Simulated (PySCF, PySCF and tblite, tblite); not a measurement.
# C6H8FN: a path driven as rotation about a bond, and NMR exchange

How fast is rotation about a bond in C6H8FN (`C[C@@H]1C[C@@H]1[C@H](F)C#N`), and when do the exchanging lines merge?

Programs: PySCF 2.14.0 with density-fitted response routines of our own, and tblite 0.8.0. All values are computed, except where a source is named. Atoms count from 0 throughout.

## Step 1: The starting structure

16 atoms, charge 0, multiplicity 1; geometry from: force field or distance geometry start.

Bonds of the start (Å): C0–C1 1.47, C0–H10 1.09, C0–H8 1.09, C0–H9 1.11, C1–C2 1.52, C1–C3 1.52, C1–H11 1.09, C2–C3 1.51, C2–H12 1.09, C2–H13 1.09, C3–C4 1.49, C3–H14 1.09, C4–C6 1.47, C4–F5 1.37, C4–H15 1.09, C6–N7 1.17.

## Step 2: GFN2-xTB relaxation, start minimum

The job: settings as JSON, then the geometry in Å.

```
{"job": {"xc": "GFN2-xTB", "basis": "xTB", "kind": "relax"}, "charge": 0, "multiplicity": 1}
C     -1.713100     0.144500    -0.934300
C     -1.057800    -0.545400     0.192500
C     -0.442100     0.235900     1.339300
C      0.451700    -0.525100     0.390000
C      1.373600     0.167600    -0.545800
F      1.558800    -0.634700    -1.638600
C      2.644200     0.338500     0.166500
N      3.646500     0.490100     0.754100
H     -1.328100     1.154300    -1.093500
H     -2.799700     0.231100    -0.733500
H     -1.592300    -0.426200    -1.858700
H     -1.570400    -1.478000     0.449300
H     -0.584500    -0.142400     2.353600
H     -0.461500     1.321900     1.277600
H      0.880900    -1.455600     0.758700
H      0.986300     1.132600    -0.888600
```

Run with:

```bash
$ OMP_NUM_THREADS=1 python ens_run.py task.json out
```

This one command runs the whole study; its stages follow in the order run.

The program printed:

```text
step      E/eV     max force
  0    -666.86117    3.584
  1    -666.60026   12.145
  2    -666.96926    1.041
  3    -666.98126    0.351
  4    -666.98776    0.350
  5    -666.99295    0.373
  6    -666.99515    0.145
  7    -666.99657    0.094
  8    -666.99776    0.180
  9    -666.99864    0.144
 10    -666.99922    0.061
 11    -666.99966    0.057
 12    -667.00010    0.101
 13    -667.00060    0.103
 14    -667.00116    0.064
 15    -667.00168    0.054
 16    -667.00207    0.069
 17    -667.00234    0.053
 18    -667.00260    0.049
 19    -667.00289    0.052
 20    -667.00317    0.052
 21    -667.00336    0.038
 22    -667.00348    0.028
 23    -667.00357    0.027
 24    -667.00367    0.037
 25    -667.00378    0.034
 26    -667.00387    0.024
 27    -667.00395    0.024
 28    -667.00403    0.040
 29    -667.00413    0.044
 30    -667.00423    0.031
 31    -667.00433    0.030
 32    -667.00440    0.019
 33    -667.00444    0.019
 34    -667.00449    0.015
 35    -667.00454    0.025
 36    -667.00460    0.028
 37    -667.00465    0.026
 38    -667.00468    0.014
 39    -667.00471    0.011
 40    -667.00472    0.015
 41    -667.00474    0.017
 42    -667.00475    0.013
 43    -667.00478    0.015
 44    -667.00481    0.020
 45    -667.00484    0.031
 46    -667.00488    0.029
 47    -667.00491    0.015
 48    -667.00493    0.012
 49    -667.00496    0.017
 50    -667.00498    0.023
 51    -667.00501    0.018
 52    -667.00503    0.013
 53    -667.00505    0.015
 54    -667.00507    0.014
 55    -667.00510    0.016
 56    -667.00512    0.021
 57    -667.00515    0.018
 58    -667.00517    0.014
 59    -667.00518    0.009
 60    -667.00520    0.009
 61    -667.00521    0.011
 62    -667.00522    0.013
 63    -667.00523    0.011
 64    -667.00524    0.011
 65    -667.00526    0.018
 66    -667.00528    0.022
 67    -667.00530    0.040
 68    -667.00532    0.026
 69    -667.00535    0.019
 70    -667.00537    0.030
 71    -667.00541    0.034
 72    -667.00543    0.020
 73    -667.00544    0.008
 74    -667.00545    0.010
 75    -667.00545    0.011
 76    -667.00546    0.007
 77    -667.00546    0.005
 78    -667.00546    0.010
 79    -667.00547    0.013
 80    -667.00547    0.010
 81    -667.00548    0.005
 82    -667.00548    0.007
 83    -667.00549    0.011
 84    -667.00549    0.009
 85    -667.00549    0.005
 86    -667.00550    0.006
 87    -667.00550    0.008
 88    -667.00550    0.007
 89    -667.00550    0.004
 90    -667.00550    0.003
 91    -667.00550    0.008
 92    -667.00551    0.010
 93    -667.00551    0.011
 94    -667.00551    0.007
 95    -667.00552    0.005
 96    -667.00552    0.007
 97    -667.00552    0.012
 98    -667.00553    0.014
 99    -667.00554    0.010
100    -667.00556    0.010
101    -667.00557    0.011
102    -667.00558    0.019
103    -667.00560    0.021
104    -667.00562    0.015
105    -667.00563    0.006
106    -667.00563    0.005
107    -667.00563    0.005
108    -667.00564    0.003
```

Relaxing gained 0.144 eV and moved the atoms by 0.08 Å on average (rms).

## Step 3: Relaxed scan, rotation

The job: settings as JSON, then the geometry in Å.

```
{"job": {"xc": "GFN2-xTB", "basis": "xTB", "coordinate": [["t", [2, 3, 4, 5], 0.1111111111111111], ["t", [2, 3, 4, 6], 0.1111111111111111], ["t", [2, 3, 4, 15], 0.1111111111111111], ["t", [1, 3, 4, 5], 0.1111111111111111], ["t", [1, 3, 4, 6], 0.1111111111111111], ["t", [1, 3, 4, 15], 0.1111111111111111], ["t", [14, 3, 4, 5], 0.1111111111111111], ["t", [14, 3, 4, 6], 0.1111111111111111], ["t", [14, 3, 4, 15], 0.1111111111111111]], "kind": "drive"}, "charge": 0, "multiplicity": 1}
C     -1.700872     0.187605    -0.940447
C     -1.073313    -0.543855     0.219779
C     -0.436904     0.204536     1.350460
C      0.420328    -0.598569     0.413601
C      1.360471     0.106731    -0.537739
F      1.617281    -0.694250    -1.638241
C      2.609160     0.409785     0.143528
N      3.573813     0.644617     0.707363
H     -1.311928     1.198426    -1.036832
H     -2.776497     0.257182    -0.791942
H     -1.519104    -0.346861    -1.871554
H     -1.596813    -1.457358     0.476262
H     -0.558984    -0.152119     2.361134
H     -0.383776     1.280922     1.276640
H      0.838132    -1.527099     0.785687
H      0.931407     1.039251    -0.929109
```

The program printed:

```text
point  coordinate     E/eV
  0      4.700     -666.99935
  1    -10.300     -666.98628
  2    -25.300     -666.97353
  3    -40.500     -666.97124
  4    -55.500     -666.98316
  5    -70.400     -666.99430
  6    -85.200     -666.98287
  7   -100.000     -666.94708
```

The highest point is number 7, 1.2 kcal/mol above the first.

## Step 4: Nudged elastic band, leg 1

The job: settings as JSON, then the geometry in Å.

```
{"job": {"xc": "GFN2-xTB", "basis": "xTB", "kind": "neb"}, "charge": 0, "multiplicity": 1}
C     -1.700872     0.187605    -0.940447
C     -1.073313    -0.543855     0.219779
C     -0.436904     0.204536     1.350460
C      0.420328    -0.598569     0.413601
C      1.360471     0.106731    -0.537739
F      1.617281    -0.694250    -1.638241
C      2.609160     0.409785     0.143528
N      3.573813     0.644617     0.707363
H     -1.311928     1.198426    -1.036832
H     -2.776497     0.257182    -0.791942
H     -1.519104    -0.346861    -1.871554
H     -1.596813    -1.457358     0.476262
H     -0.558984    -0.152119     2.361134
H     -0.383776     1.280922     1.276640
H      0.838132    -1.527099     0.785687
H      0.931407     1.039251    -0.929109
```

The program printed:

```text
image   E - E0 / eV
  0       0.0000
  1       0.0088
  2       0.0220
  3       0.0337
  4       0.0348
  5       0.0229
  6       0.0108
```

The highest point is number 4, 0.8 kcal/mol above the first.

## Step 5: Saddle search, leg 1

The job: settings as JSON, then the geometry in Å.

```
{"job": {"xc": "GFN2-xTB", "basis": "xTB", "kind": "saddle"}, "charge": 0, "multiplicity": 1}
C     -1.581981     0.506376    -0.791278
C     -1.084284    -0.511678     0.203400
C     -0.288043    -0.058954     1.388750
C      0.376550    -0.858196     0.303752
C      1.412989    -0.238264    -0.624281
F      2.372507    -1.185819    -0.925527
C      2.055526     0.915984    -0.016263
N      2.536925     1.826851     0.476077
H     -0.944092     1.387732    -0.799370
H     -2.587589     0.820586    -0.519219
H     -1.621011     0.088109    -1.796653
H     -1.771178    -1.336407     0.353922
H     -0.442424    -0.528265     2.347420
H     -0.044059     0.991074     1.454020
H      0.634399    -1.885292     0.533655
H      0.975765     0.066162    -1.588404
```

The program printed:

```text
step      E/eV     max force
  0    -666.97085   0.0338
  1    -666.97128   0.1344
  2    -666.97176   0.0388
  3    -666.97159   0.0333
  4    -666.97151   0.0426
  5    -666.97153   0.0073
  6    -666.97153   0.0010
lowest wavenumbers (cm-1): -34.3 134.9 153.8 215.2 236.7 298.6
```

Point group C1; 1 imaginary mode, 34i cm⁻¹, carried by N7, C0, F5, C2. Steps downhill from it reached both ends.

## Step 6: Shieldings, start: PBE0/pcSseg-1

The job: settings as JSON, then the geometry in Å.

```
{"job": {"kind": "nmr", "xc": "PBE0", "basis": "pcSseg-1", "pop": false}, "charge": 0, "multiplicity": 1}
C     -1.700872     0.187605    -0.940447
C     -1.073313    -0.543855     0.219779
C     -0.436904     0.204536     1.350460
C      0.420328    -0.598569     0.413601
C      1.360471     0.106731    -0.537739
F      1.617281    -0.694250    -1.638241
C      2.609160     0.409785     0.143528
N      3.573813     0.644617     0.707363
H     -1.311928     1.198426    -1.036832
H     -2.776497     0.257182    -0.791942
H     -1.519104    -0.346861    -1.871554
H     -1.596813    -1.457358     0.476262
H     -0.558984    -0.152119     2.361134
H     -0.383776     1.280922     1.276640
H      0.838132    -1.527099     0.785687
H      0.931407     1.039251    -0.929109
```

The program printed:

```text
coarse grid: 13624 points
cycle   1  E = -387.3638782227  dE =  1.157e+00  |g| = 6.627e-01  |ddm| = 3.582e+00
cycle   2  E = -387.1596117280  dE =  2.043e-01  |g| = 1.219e+00  |ddm| = 1.360e+00
cycle   3  E = -387.4468717989  dE = -2.873e-01  |g| = 2.109e-01  |ddm| = 9.324e-01
cycle   4  E = -387.4557414567  dE = -8.870e-03  |g| = 6.181e-02  |ddm| = 1.678e-01
cycle   5  E = -387.4564335494  dE = -6.921e-04  |g| = 1.821e-02  |ddm| = 5.259e-02
cycle   6  E = -387.4564966445  dE = -6.310e-05  |g| = 3.580e-03  |ddm| = 1.645e-02
cycle   7  E = -387.4564991989  dE = -2.554e-06  |g| = 8.701e-04  |ddm| = 3.774e-03
final grid: 132824 points
cycle   8  E = -387.5112571012  dE = -5.429e-05  |g| = 8.916e-03  |ddm| = 3.744e-02
cycle   9  E = -387.5112477882  dE =  9.313e-06  |g| = 1.147e-02  |ddm| = 1.731e-02
cycle  10  E = -387.5112760992  dE = -2.831e-05  |g| = 1.248e-03  |ddm| = 9.669e-03
cycle  11  E = -387.5112763399  dE = -2.407e-07  |g| = 3.405e-04  |ddm| = 1.130e-03
cycle  12  E = -387.5112763510  dE = -1.112e-08  |g| = 2.207e-04  |ddm| = 3.351e-04
cycle  13  E = -387.5112763608  dE = -9.768e-09  |g| = 6.231e-05  |ddm| = 1.680e-04
cycle  14  E = -387.5112763616  dE = -8.041e-10  |g| = 1.016e-05  |ddm| = 5.689e-05
converged SCF energy = -387.5112763616

GIAO shielding tensors (ppm)
atom      isotropic    diamagn.    paramagn.     s11        s22        s33       span
  0 C      171.166     246.292     -75.126    155.615    167.460    190.423     34.809
  1 C      171.280     252.448     -81.168    143.630    165.133    205.076     61.446
  2 C      173.373     252.854     -79.480    145.251    172.420    202.449     57.197
  3 C      162.421     251.996     -89.575    130.285    152.639    204.339     74.054
  4 C      104.695     240.420    -135.725     62.298     96.792    154.994     92.696
  5 F      379.396     470.807     -91.410    343.380    373.841    420.967     77.587
  6 C       65.319     260.554    -195.235    -53.527    -46.646    296.131    349.659
  7 N      -43.617     338.348    -381.965   -210.295   -187.989    267.432    477.727
  8 H       31.369      30.371       0.997     26.646     30.059     37.401     10.755
  9 H       29.964      28.006       1.957     25.249     27.023     37.618     12.369
 10 H       30.005      29.319       0.686     24.764     28.182     37.068     12.304
 11 H       30.520      31.666      -1.146     23.399     27.928     40.233     16.834
 12 H       30.727      31.357      -0.630     25.436     26.032     40.713     15.277
 13 H       31.667      32.086      -0.419     26.780     29.220     39.001     12.221
 14 H       30.209      31.972      -1.763     23.885     28.343     38.399     14.515
 15 H       27.126      28.942      -1.816     24.999     27.312     29.068      4.069
```

Run time: 17 s. Hardware: 1 thread of Arm Neoverse V2, shared host; peak memory 0.8 GiB.

Key values: HOMO -8.67 eV, LUMO -0.07 eV; dipole 4.18 D.

(Continued in part 2 of 2.)
